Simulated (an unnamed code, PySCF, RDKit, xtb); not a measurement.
# Which structure has the formula CH11NSi3?

Given the formula CH11NSi3 and nothing else, which arrangement of the atoms is the most stable in the gas at 298.15 K, and what are its properties?

Plan: many cheap relaxations first (GFN2-xTB), then density-functional screening, relaxation at r2SCAN-D4/def2-SVP, vibrations and a final energy. The numbers are computed, not measured.

5 further runs of the same task are left out: 1 that didn't finish, 4 set aside as unsound or not needed.

## 1. Drawing up candidates

A program enumerates the bonding patterns with one Lewis structure each (two rings at most, one unusual centre or charged pair), with their diastereomers. O–O, O–halogen and N–halogen bonds and N–N–N chains are not drawn. That gives 74 candidates.

c012 N[SiH2][SiH2]C[SiH3]; c031 C[SiH2]N([SiH3])[SiH3]; c035 C[SiH2][SiH2][NH2+][SiH2-]; c051 C[Si-]([SiH3])[NH2+][SiH3]; c052 [SiH3]C[NH2+][SiH-][SiH3]; c057 C[SiH-][NH2+][SiH2][SiH3]; c076 C[SiH2]N[SiH2][SiH3]; c081 N[SiH2]C([SiH3])[SiH3]; c087 C[N+]([SiH2-])([SiH3])[SiH3]; c091 C[SiH2][Si@H](N)[SiH3]; c095 N[Si@H]([SiH3])C[SiH3]; c107 C[Si](N)([SiH3])[SiH3]; c132 C[SiH2][Si-]([NH3+])[SiH3]; c140 C[Si@-]([NH3+])(=[SiH2])[SiH3]; c142 C[Si@H-](=[SiH2])[NH2+][SiH3]; c148 C[SiH2][NH2+][SiH-][SiH3]; c155 C[N@H+]([SiH3])[SiH-][SiH3]; c167 [CH2-][NH2+][SiH]([SiH3])[SiH3]; c177 [NH3+][Si@H-](=[SiH2])C[SiH3]; c189 [SiH3][NH2+][CH-][SiH2][SiH3]; c210 NC[SiH2][SiH2][SiH3]; c235 C[SiH2][SiH-][NH2+][SiH3]; c244 C[NH2+][Si@H-](=[SiH2])[SiH3]; c249 [SiH3]NC([SiH3])[SiH3]; c253 C[SiH2][Si@H-]([NH3+])=[SiH2]; c265 C[NH2+][Si-]([SiH3])[SiH3]; c278 C[SiH2][N@H+]([SiH2-])[SiH3]; c287 C=[Si@H-]([NH3+])[SiH2][SiH3]; c299 [SiH3]C[SiH-][NH2+][SiH3]; c304 [NH3+][SiH-][SiH2]C[SiH3]; c310 [NH3+][SiH-]C([SiH3])[SiH3]; c311 [SiH2-][N@H+]([SiH3])C[SiH3]; c326 C=[Si@H-]([SiH3])[NH2+][SiH3]; c332 [NH3+][Si-]([SiH3])C[SiH3]; c335 [SiH3]NC[SiH2][SiH3]; c340 CN[SiH]([SiH3])[SiH3]; c350 C[SiH2][SiH2]N[SiH3]; c365 [SiH3]CN[SiH2][SiH3]; c470 [CH2-][N+]([SiH3])([SiH3])[SiH3]; c495 [NH3+][CH-][SiH2][SiH2][SiH3]; and 34 more.

Candidates are built by distance geometry, with a force field where one applies, in up to four conformers (letters a to d).

## 2. First filter: tight binding

All 136 starts are relaxed the same way. One of them, c806b (enumerated, embedded by distance geometry and MMFF94), in full:

start.xyz reads:

```xyz
16
c806b
C      1.330902     1.648496    -2.512940
N     -0.003171     2.956322    -0.208834
Si     0.513948     1.406001    -0.852711
Si     2.005497     0.038522    -3.001476
Si     0.417117    -1.318891    -3.873144
H      0.772372     3.545154    -0.100513
H     -0.502718     2.795487     0.689088
H     -0.669153     3.409151    -0.859801
H     -0.768580     0.724878    -1.058377
H      2.158114     2.401782    -2.410126
H      0.637887     2.074018    -3.277386
H      2.695678    -0.638372    -1.821370
H      3.075643     0.286835    -4.015972
H     -0.259868    -0.671246    -5.003504
H     -0.597120    -1.530878    -2.788309
H      0.929485    -2.658334    -4.311413
```

Launch:

```
$ xtb start.xyz --gfn 2 --opt
```

Log, cut to the lines that bear on the results:

```text
* xtb version 6.7.1
[...]
          :  # basis functions                  49          :
[...]
          :  # electrons                        32          :
[...]
          :  Hamiltonian                  GFN2-xTB          :
[...]
          :  net charge                          0          :
          :  unpaired electrons                  0          :
[...]
   *** convergence criteria satisfied after 14 iterations ***
[...]
   *** GEOMETRY OPTIMIZATION CONVERGED AFTER 37 ITERATIONS ***
[...]
   *** convergence criteria satisfied after 3 iterations ***
[...]
         ::                     SUMMARY                     ::
         :::::::::::::::::::::::::::::::::::::::::::::::::::::
         :: total energy             -15.753964061029 Eh    ::
         :: gradient norm              0.000308120231 Eh/a0 ::
         :: HOMO-LUMO gap              2.873560217899 eV    ::
         ::.................................................::
         :: SCC energy               -15.925155128900 Eh    ::
         :: -> isotropic ES            0.032509470459 Eh    ::
         :: -> anisotropic ES          0.003664082774 Eh    ::
         :: -> anisotropic XC         -0.004811310066 Eh    ::
         :: -> dispersion             -0.013186055130 Eh    ::
         :: repulsion energy           0.171191067870 Eh    ::
         :: add. restraining           0.000000000000 Eh    ::
         :: total charge               0.000000000000 e     ::
         :::::::::::::::::::::::::::::::::::::::::::::::::::::
[...]
        16        2.0000           -0.2886049              -7.8533 (HOMO)
        17                         -0.1830035              -4.9798 (LUMO)
[...]
          | TOTAL ENERGY              -15.753964061029 Eh   |
          | GRADIENT NORM               0.000308120231 Eh/α |
          | HOMO-LUMO GAP               2.873560217899 eV   |
           -------------------------------------------------
[...]
```

Hardware: 2 threads of AMD EPYC (Zen 3), shared host.

## 3. The minima found

136 of the 136 relaxations converged; 7 ended on a minimum already found. 129 distinct structures remain, the lowest 22 here:

```tsv
label	start	SMILES after	spin	energy (kcal/mol)	note
c031b	drawn	C[SiH2]N([SiH3])[SiH3]	singlet	0.0	
c031a	drawn	C[SiH2]N([SiH3])[SiH3]	singlet	0.5	
c470a	drawn	[SiH3]CN([SiH3])[SiH3]	singlet	14.9	bonds changed
c575b	drawn	[SiH3]C[SiH2]N[SiH3]	singlet	18.4	
c575a	drawn	[SiH3]C[SiH2]N[SiH3]	singlet	18.5	
c763b	drawn	CN([SiH3])[SiH2][SiH3]	singlet	21.6	
c763a	drawn	CN([SiH3])[SiH2][SiH3]	singlet	21.8	
c350b	drawn	C[SiH2][SiH2]N[SiH3]	singlet	24.2	
c350a	drawn	C[SiH2][SiH2]N[SiH3]	singlet	24.3	
c076b	drawn	C[SiH2]N[SiH2][SiH3]	singlet	24.3	
c616a	drawn	C[Si@H]([SiH3])N[SiH3]	singlet	24.4	
c076a	drawn	C[SiH2]N[SiH2][SiH3]	singlet	24.5	
c616b	drawn	C[Si@H]([SiH3])N[SiH3]	singlet	25.0	
c973a	drawn	[SiH3]NC([SiH3])[SiH3]	singlet	36.6	bonds changed
c973b	drawn	[SiH3]NC([SiH3])[SiH3]	singlet	38.5	bonds changed
c081b	drawn	N[SiH2]C([SiH3])[SiH3]	singlet	42.0	
c081a	drawn	N[SiH2]C([SiH3])[SiH3]	singlet	42.4	
c591b	drawn	[SiH3]NC[SiH2][SiH3]	singlet	42.7	bonds changed
c365b	drawn	[SiH3]CN[SiH2][SiH3]	singlet	42.9	
c335b	drawn	[SiH3]NC[SiH2][SiH3]	singlet	43.1	
c365a	drawn	[SiH3]CN[SiH2][SiH3]	singlet	43.2	
c591a	drawn	[SiH3]CN[SiH2][SiH3]	singlet	43.3	bonds changed
```

## 4. Single points on the low minima

A choice of the minima (the low ones first, few conformers of a pattern, up to a cap) and the lowest that fell apart get a single point at r2SCAN-D4/def2-SVP on the tight-binding geometry, and one at HF/STO-3G for comparison. The lowest singlets are also tried as triplets at the same geometry (label ending in t). The first, c031b:

input.yaml reads:

```yaml
crystal:
  periodic: [false, false, false]
  atoms:
    - {symbol: C, position_ang: [-1.699864, -1.580956, 0.420288]}
    - {symbol: N, position_ang: [0.661932, 0.028834, 1.339770]}
    - {symbol: Si, position_ang: [0.070517, -1.602401, 1.101350]}
    - {symbol: Si, position_ang: [0.240623, 0.890681, 2.794405]}
    - {symbol: Si, position_ang: [1.292051, 0.916648, -0.020197]}
    - {symbol: H, position_ang: [-1.745788, -1.061899, -0.533174]}
    - {symbol: H, position_ang: [-2.375664, -1.074454, 1.104085]}
    - {symbol: H, position_ang: [-2.076234, -2.587565, 0.267746]}
    - {symbol: H, position_ang: [0.980750, -2.259911, 0.159081]}
    - {symbol: H, position_ang: [0.118356, -2.274179, 2.403007]}
    - {symbol: H, position_ang: [1.266217, 1.906485, 3.023008]}
    - {symbol: H, position_ang: [-1.074155, 1.532109, 2.657047]}
    - {symbol: H, position_ang: [0.211302, -0.078504, 3.887798]}
    - {symbol: H, position_ang: [1.993411, -0.033876, -0.880615]}
    - {symbol: H, position_ang: [2.208763, 1.931250, 0.495946]}
    - {symbol: H, position_ang: [0.205287, 1.562745, -0.768845]}
basis:
  gaussian:
    orbitals: def2-SVP
hamiltonian:
  xc: {name: r2SCAN}
  dispersion: d4
scf:
  lower_state_search: off
```

Launch:

```
$ dft run input.yaml --threads 2 --pin off --max-ram 4350MiB --events-out events.jsonl --progress --plain --runs-dir runs
```

Log, cut to the lines that bear on the results:

```text
Warning: RAYON_NUM_THREADS=2 ignored (pool sized by the plan → 2); use --threads N
Functional definition: r2SCAN
  name "r2SCAN"
[...]
1556 factors; their error is unknown
[...]
mean field -26327.58938162 eV, -967.5210642934 hartree, gradient 3.3e-6 eV, S^2 0.000000; 0 other end points of the search recorded, 0 dependent functions left out
reference -26327.58939434 eV, -967.5210647608 hartree; 33, 33 occupied and 104, 104 virtual orbitals, 1556 factors
Total energy: -26327.70321061 eV, -967.5252474317 hartree
Checks for a lower state left out: stability, starts, cluster_reference, orbital_swaps, neighbouring_geometries, increment
```

Run time: 8.1 s. Hardware: 2 threads of AMD EPYC (Zen 3), shared host; peak memory 0.18 GiB.

Relative energies in kcal/mol, each column from its lowest structure that stays in one piece:

```tsv
label	SMILES	spin	GFN2-xTB	HF/STO-3G	r2SCAN-D4/def2-SVP
c031b	C[SiH2]N([SiH3])[SiH3]	singlet	0.0	0.0	0.0
c031a	C[SiH2]N([SiH3])[SiH3]	singlet	0.5	0.8	0.5
c575b	[SiH3]C[SiH2]N[SiH3]	singlet	18.4	10.9	11.2
c575a	[SiH3]C[SiH2]N[SiH3]	singlet	18.5	10.5	12.1
c616b	C[Si@H]([SiH3])N[SiH3]	singlet	25.0	8.6	12.5
c076a	C[SiH2]N[SiH2][SiH3]	singlet	24.5	8.0	12.8
c076b	C[SiH2]N[SiH2][SiH3]	singlet	24.3	8.8	12.8
c616a	C[Si@H]([SiH3])N[SiH3]	singlet	24.4	8.4	12.9
c350a	C[SiH2][SiH2]N[SiH3]	singlet	24.3	10.0	14.1
c350b	C[SiH2][SiH2]N[SiH3]	singlet	24.2	10.7	15.5
c763b	CN([SiH3])[SiH2][SiH3]	singlet	21.6	23.3	30.8
c763a	CN([SiH3])[SiH2][SiH3]	singlet	21.8	22.6	31.0
c470a	[SiH3]CN([SiH3])[SiH3]	singlet	14.9	28.3	34.8
c051b	[CH3][Si][SiH3].[NH2][SiH3] ‡	singlet	74.4	76.0	62.5
c031bt	C[SiH2]N([SiH3])[SiH3]	triplet	–	–	129.4
c575bt	[SiH3]C[SiH2]N[SiH3]	triplet	–	–	144.1
```

‡ marks the bonded skeleton alone, with all bonds drawn single: no Lewis structure was assigned that passes a check against the bond lengths.

## 5. Third filter: density-functional geometries

6 candidates are relaxed at r2SCAN-D4/def2-SVP (chosen among the lowest in one piece). The first, c031b:

Edit input.yaml of step 4 so:

```diff
@@ -20,8 +20,5 @@
 basis:
-  gaussian:
-    orbitals: def2-SVP
-hamiltonian:
-  xc: {name: r2SCAN}
-  dispersion: d4
-scf:
-  lower_state_search: off
+  gaussian: {orbitals: def2-SVP}
+relax: {f_tol: 0.003}
+hamiltonian: {xc: r2scan, dispersion: d4}
+scf: {lower_state_search: off}
```

Launch:

```
$ dft run input.yaml --threads 2 --pin off --max-ram 4350MiB --events-out events.jsonl --progress --plain --runs-dir runs
```

Log, cut to the lines that bear on the results:

```text
Warning: RAYON_NUM_THREADS=2 ignored (pool sized by the plan → 2); use --threads N
[...]
[... 2 set-up lines as earlier in the session ...]
[...]
1556 factors; their error is unknown
[...]
mean field -26327.58938138 eV, -967.5210642847 hartree, gradient 3.0e-6 eV, S^2 0.000000; 0 other end points of the search recorded, 0 dependent functions left out
[...]
reference -26327.58939410 eV, -967.5210647520 hartree; 33, 33 occupied and 104, 104 virtual orbitals, 1556 factors
[...]
Atom 12 at     1.188770     0.290719     3.978749 Å, force    -0.000290    -0.000213    -0.000921 eV/Å
Atom 13 at     1.257644    -0.052170    -1.125952 Å, force     0.000217     0.000609     0.000696 eV/Å
Atom 14 at     2.596533     1.387426     0.310770 Å, force     0.000747    -0.001504    -0.000357 eV/Å
Atom 15 at     0.409046     2.110769    -0.415021 Å, force    -0.001068    -0.000771    -0.000955 eV/Å
Dipole moment:    -0.138771    -0.053846    -0.094544 e Å
Checks for a lower state left out: stability, starts, cluster_reference, orbital_swaps, neighbouring_geometries, increment
```

Wall time 4.7 min (2 threads of AMD EPYC (Zen 3), shared host); peak memory 0.2 GiB.

Energy change by step (eV): 0.0000, -0.1147, -0.1243, -0.1252, -0.1257, -0.1258, -0.1258, -0.1259, -0.1260, -0.1260, -0.1262, -0.1265, -0.1269, -0.1284, -0.1300, -0.1326, -0.1361, -0.1418, -0.1445, -0.1499, -0.1536, -0.1555, -0.1584, -0.1597, -0.1604, -0.1608, -0.1609, -0.1610, -0.1610.

After the run. Bond lengths: C1–Si3 1.872 Å, N2–Si3 1.763 Å, N2–Si4 1.755 Å, N2–Si5 1.754 Å, C1–H6 1.102 Å, C1–H7 1.102 Å, C1–H8 1.102 Å, Si3–H9 1.496 Å, Si3–H10 1.497 Å, Si4–H11 1.495 Å, Si4–H12 1.495 Å, Si4–H13 1.495 Å, Si5–H14 1.495 Å, Si5–H15 1.495 Å, Si5–H16 1.495 Å. Some angles: C1–Si3–N2 112.0°, Si3–N2–Si4 119.5°, Si3–N2–Si5 120.5°, Si4–N2–Si5 120.0°, C1–Si3–H9 109.7°, C1–Si3–H10 110.2°, N2–Si3–H9 110.1°, N2–Si3–H10 106.0°, Si3–C1–H6 111.1°, Si3–C1–H7 110.8°.

## 6. After refinement

```tsv
label	spin	r2SCAN-D4/def2-SVP (kcal/mol)	r2SCAN-D4/def2-SVP, relaxed (kcal/mol)	time	note
c031b	singlet	0.0	0.0	4.7 min	
c031a	singlet	0.5	0.0	6.2 min	same minimum as c031b
c076a	singlet	12.8	11.4	6.7 min	
c575a	singlet	12.1	11.9	4.5 min	
c616b	singlet	12.5	12.1	6.1 min	
c575b	singlet	11.2	12.2	3.1 min
```

c031b: Bond lengths: C1–Si3 1.872 Å, N2–Si3 1.763 Å, N2–Si4 1.755 Å, N2–Si5 1.754 Å, C1–H6 1.102 Å, C1–H7 1.102 Å, C1–H8 1.102 Å, Si3–H9 1.496 Å, Si3–H10 1.497 Å, Si4–H11 1.495 Å, Si4–H12 1.495 Å, Si4–H13 1.495 Å, Si5–H14 1.495 Å, Si5–H15 1.495 Å, Si5–H16 1.495 Å. Some angles: C1–Si3–N2 112.0°, Si3–N2–Si4 119.5°, Si3–N2–Si5 120.5°, Si4–N2–Si5 120.0°, C1–Si3–H9 109.7°, C1–Si3–H10 110.2°, N2–Si3–H9 110.1°, N2–Si3–H10 106.0°, Si3–C1–H6 111.1°, Si3–C1–H7 110.8°.

c031a: Bond lengths: C1–Si3 1.872 Å, N2–Si3 1.763 Å, N2–Si4 1.754 Å, N2–Si5 1.755 Å, C1–H6 1.102 Å, C1–H7 1.102 Å, C1–H8 1.102 Å, Si3–H9 1.496 Å, Si3–H10 1.497 Å, Si4–H11 1.495 Å, Si4–H12 1.495 Å, Si4–H13 1.495 Å, Si5–H14 1.495 Å, Si5–H15 1.495 Å, Si5–H16 1.495 Å. Some angles: C1–Si3–N2 112.0°, Si3–N2–Si4 120.5°, Si3–N2–Si5 119.5°, Si4–N2–Si5 120.0°, C1–Si3–H9 109.7°, C1–Si3–H10 110.2°, N2–Si3–H9 110.1°, N2–Si3–H10 106.0°, Si3–C1–H6 110.8°, Si3–C1–H7 110.8°.

c076a: Bond lengths: C1–Si3 1.875 Å, N2–Si3 1.748 Å, N2–Si4 1.746 Å, Si4–Si5 2.350 Å, C1–H6 1.102 Å, C1–H7 1.102 Å, C1–H8 1.103 Å, Si3–H9 1.496 Å, Si3–H10 1.496 Å, N2–H11 1.020 Å, Si4–H12 1.499 Å, Si4–H13 1.503 Å, Si5–H14 1.497 Å, Si5–H15 1.496 Å, Si5–H16 1.494 Å. Some angles: C1–Si3–N2 114.0°, Si3–N2–Si4 129.3°, N2–Si4–Si5 111.0°, C1–Si3–H9 109.3°, C1–Si3–H10 108.9°, N2–Si3–H9 107.9°, N2–Si3–H10 107.1°, Si3–C1–H6 110.8°, Si3–C1–H7 111.3°, Si3–C1–H8 110.9°.

c575a: Bond lengths: C1–Si3 1.883 Å, C1–Si4 1.882 Å, N2–Si4 1.746 Å, N2–Si5 1.742 Å, Si3–H6 1.495 Å, Si3–H7 1.495 Å, Si3–H8 1.495 Å, C1–H9 1.106 Å, C1–H10 1.106 Å, Si4–H11 1.496 Å, Si4–H12 1.493 Å, N2–H13 1.019 Å, Si5–H14 1.496 Å, Si5–H15 1.499 Å, Si5–H16 1.492 Å. Some angles: Si3–C1–Si4 115.8°, C1–Si4–N2 114.1°, Si4–N2–Si5 128.9°, C1–Si3–H6 111.1°, C1–Si3–H7 110.5°, C1–Si3–H8 110.5°, Si3–C1–H9 108.5°, Si3–C1–H10 108.5°, Si4–C1–H9 108.4°, Si4–C1–H10 108.8°.

## 7. Are they minima? Harmonic frequencies

The lowest few in one piece go on as finalists (c616b, c575b drop out). Harmonic vibrations at r2SCAN-D4/def2-SVP test each finalist and give the zero-point energy and the thermal terms. The first, c031b:

input.yaml reads:

```yaml
crystal:
  periodic: [false, false, false]
  atoms:
    - {symbol: C, position_ang: [-1.607212, -1.662942, 0.115067]}
    - {symbol: "N", position_ang: [0.487956, 0.097795, 1.378469]}
    - {symbol: Si, position_ang: [-0.099965, -1.556983, 1.220791]}
    - {symbol: Si, position_ang: [0.343397, 0.922888, 2.920577]}
    - {symbol: Si, position_ang: [1.209337, 0.920392, 0.007880]}
    - {symbol: H, position_ang: [-1.373926, -1.326898, -0.908327]}
    - {symbol: H, position_ang: [-2.422851, -1.032472, 0.503728]}
    - {symbol: H, position_ang: [-1.974915, -2.700184, 0.051185]}
    - {symbol: H, position_ang: [0.982501, -2.438070, 0.682642]}
    - {symbol: H, position_ang: [-0.442425, -2.007795, 2.606514]}
    - {symbol: H, position_ang: [0.794877, 2.333571, 2.719183]}
    - {symbol: H, position_ang: [-1.071264, 0.928961, 3.404444]}
    - {symbol: H, position_ang: [1.188770, 0.290719, 3.978749]}
    - {symbol: H, position_ang: [1.257644, -0.052170, -1.125952]}
    - {symbol: H, position_ang: [2.596533, 1.387426, 0.310770]}
    - {symbol: H, position_ang: [0.409046, 2.110769, -0.415021]}
basis:
  gaussian: {orbitals: def2-SVP}
hamiltonian: {xc: r2scan, dispersion: d4}
scf: {lower_state_search: off}
phonons: {}
```

Launch:

```
$ dft run input.yaml --threads 2 --pin off --max-ram 4350MiB --events-out events.jsonl --progress --plain --runs-dir runs
```

Log, cut to the lines that bear on the results:

```text
Warning: RAYON_NUM_THREADS=2 ignored (pool sized by the plan → 2); use --threads N
[... 2 set-up lines as earlier in the session ...]
[...]
1556 factors; their error is unknown
[...]
mean field -26327.75209480 eV, -967.5270438927 hartree, gradient 8.0e-6 eV, S^2 0.000000; 0 other end points of the search recorded, 0 dependent functions left out
[...]
reference -26327.75210790 eV, -967.5270443740 hartree; 33, 33 occupied and 104, 104 virtual orbitals, 1556 factors
[...]
Atom 13 at     1.257644    -0.052170    -1.125952 Å, force     0.000357     0.000600     0.000626 eV/Å
Atom 14 at     2.596533     1.387426     0.310770 Å, force     0.000889    -0.001472    -0.000390 eV/Å
Atom 15 at     0.409046     2.110769    -0.415021 Å, force    -0.001084    -0.000731    -0.000982 eV/Å
Dipole moment:    -0.138773    -0.053846    -0.094549 e Å
[...]
Checks for a lower state left out: stability, starts, cluster_reference, orbital_swaps, neighbouring_geometries, increment
```

It took 12 min on 2 threads of AMD EPYC (Zen 3), shared host; peak memory 0.2 GiB.

## 8. Thermal terms of the finalists

At 298.15 K and 1 atm, ideal gas, rigid rotor and harmonic oscillator:

```tsv
label	SMILES	spin	point group	lowest mode (cm⁻¹)	zero-point (kcal/mol)	G − E (kcal/mol)
c031b	C[SiH2]N([SiH3])[SiH3]	singlet	C1	43	69.4	46.6
c076a	C[SiH2]N[SiH2][SiH3]	singlet	C1	29	70.1	47.0
c575a	[SiH3]C[SiH2]N[SiH3]	singlet	C1	21	69.2	45.3
```

Chiral structures get −RT ln 2 for their mirror image.

## 9. Energies at the top level

Single points at CCSD(T)/def2-SVP + MP2/def2-TZVPP - MP2/def2-SVP on the refined geometries decide the order.

c031b, CCSD(T)/def2-SVP:

Edit input.yaml of step 7 so:

```diff
@@ -4,3 +4,3 @@
     - {symbol: C, position_ang: [-1.607212, -1.662942, 0.115067]}
-    - {symbol: "N", position_ang: [0.487956, 0.097795, 1.378469]}
+    - {symbol: N, position_ang: [0.487956, 0.097795, 1.378469]}
     - {symbol: Si, position_ang: [-0.099965, -1.556983, 1.220791]}
@@ -20,5 +20,6 @@
 basis:
-  gaussian: {orbitals: def2-SVP}
-hamiltonian: {xc: r2scan, dispersion: d4}
-scf: {lower_state_search: off}
-phonons: {}
+  gaussian:
+    orbitals: def2-SVP
+correlation:
+  method: ccsd_t
+  frozen_orbitals: {"N": 1, C: 1, H: 0, Si: 5}
```

Launch:

```
$ dft run input.yaml --threads 2 --pin off --max-ram 4350MiB --events-out events.jsonl --progress --plain --runs-dir runs
```

Log, cut to the lines that bear on the results:

```text
Warning: RAYON_NUM_THREADS=2 ignored (pool sized by the plan → 2); use --threads N
Functional definition: HF
  name "HF"
[...]
1350 factors; integrals over basis functions are off by at most 1.2e-3 eV
[...]
mean field -26265.81242911 eV, -965.2508031626 hartree, gradient 2.7e-6 eV, S^2 0.000000; 0 other end points of the search recorded, 0 dependent functions left out
17 core orbitals not correlated: weight in the atoms' cores, before any rotation towards them, 1.000 or more for the frozen orbitals, at most 0.000 for the correlated occupied ones
reference -26265.81242911 eV, -965.2508031626 hartree; 16, 16 occupied and 104, 104 virtual orbitals, 1350 factors
second order -16.85147170 eV of doubles, -0.00000000 eV of singles
cycle   1  -18.34443653 eV  change    -1.5e0 eV  update   1.0e-1
[...]
cycle   8  -19.07485284 eV  change   -9.9e-6 eV  update   2.0e-5
perturbative correction -0.51602942 eV, -0.0189637313 hartree
Total energy: -26285.40331137 eV, -965.9707548065 hartree
```

It took 54 s on 2 threads of AMD EPYC (Zen 3), shared host; peak memory 0.86 GiB.

## 10. c031b at MP2/def2-TZVPP

Edit input.yaml of step 9 so:

```diff
@@ -20,6 +20,3 @@
 basis:
-  gaussian:
-    orbitals: def2-SVP
-correlation:
-  method: ccsd_t
-  frozen_orbitals: {"N": 1, C: 1, H: 0, Si: 5}
+  gaussian: {orbitals: def2-TZVPP}
+correlation: {method: mp2, frozen_orbitals: {"N": 1, C: 1, H: 0, Si: 5}}
```

Launch:

```
$ dft run input.yaml --threads 2 --pin off --max-ram 4350MiB --events-out events.jsonl --progress --plain --runs-dir runs
```

Log, cut to the lines that bear on the results:

```text
Warning: RAYON_NUM_THREADS=2 ignored (pool sized by the plan → 2); use --threads N
[... 2 set-up lines as earlier in the session ...]
[...]
1929 factors; integrals over basis functions are off by at most 1.2e-3 eV
[...]
mean field -26277.38702070 eV, -965.6761615580 hartree, gradient 5.3e-6 eV, S^2 0.000000; 0 other end points of the search recorded, 0 dependent functions left out
17 core orbitals not correlated: weight in the atoms' cores, before any rotation towards them, 1.000 or more for the frozen orbitals, at most 0.000 for the correlated occupied ones
reference -26277.38702070 eV, -965.6761615580 hartree; 16, 16 occupied and 309, 309 virtual orbitals, 1929 factors
second order -21.02801063 eV of doubles, -0.00000000 eV of singles
Total energy: -26298.41503132 eV, -966.4489266952 hartree
```

It took 35 s on 2 threads of AMD EPYC (Zen 3), shared host; peak memory 1.1 GiB.

(Continued in part 2 of 2.)
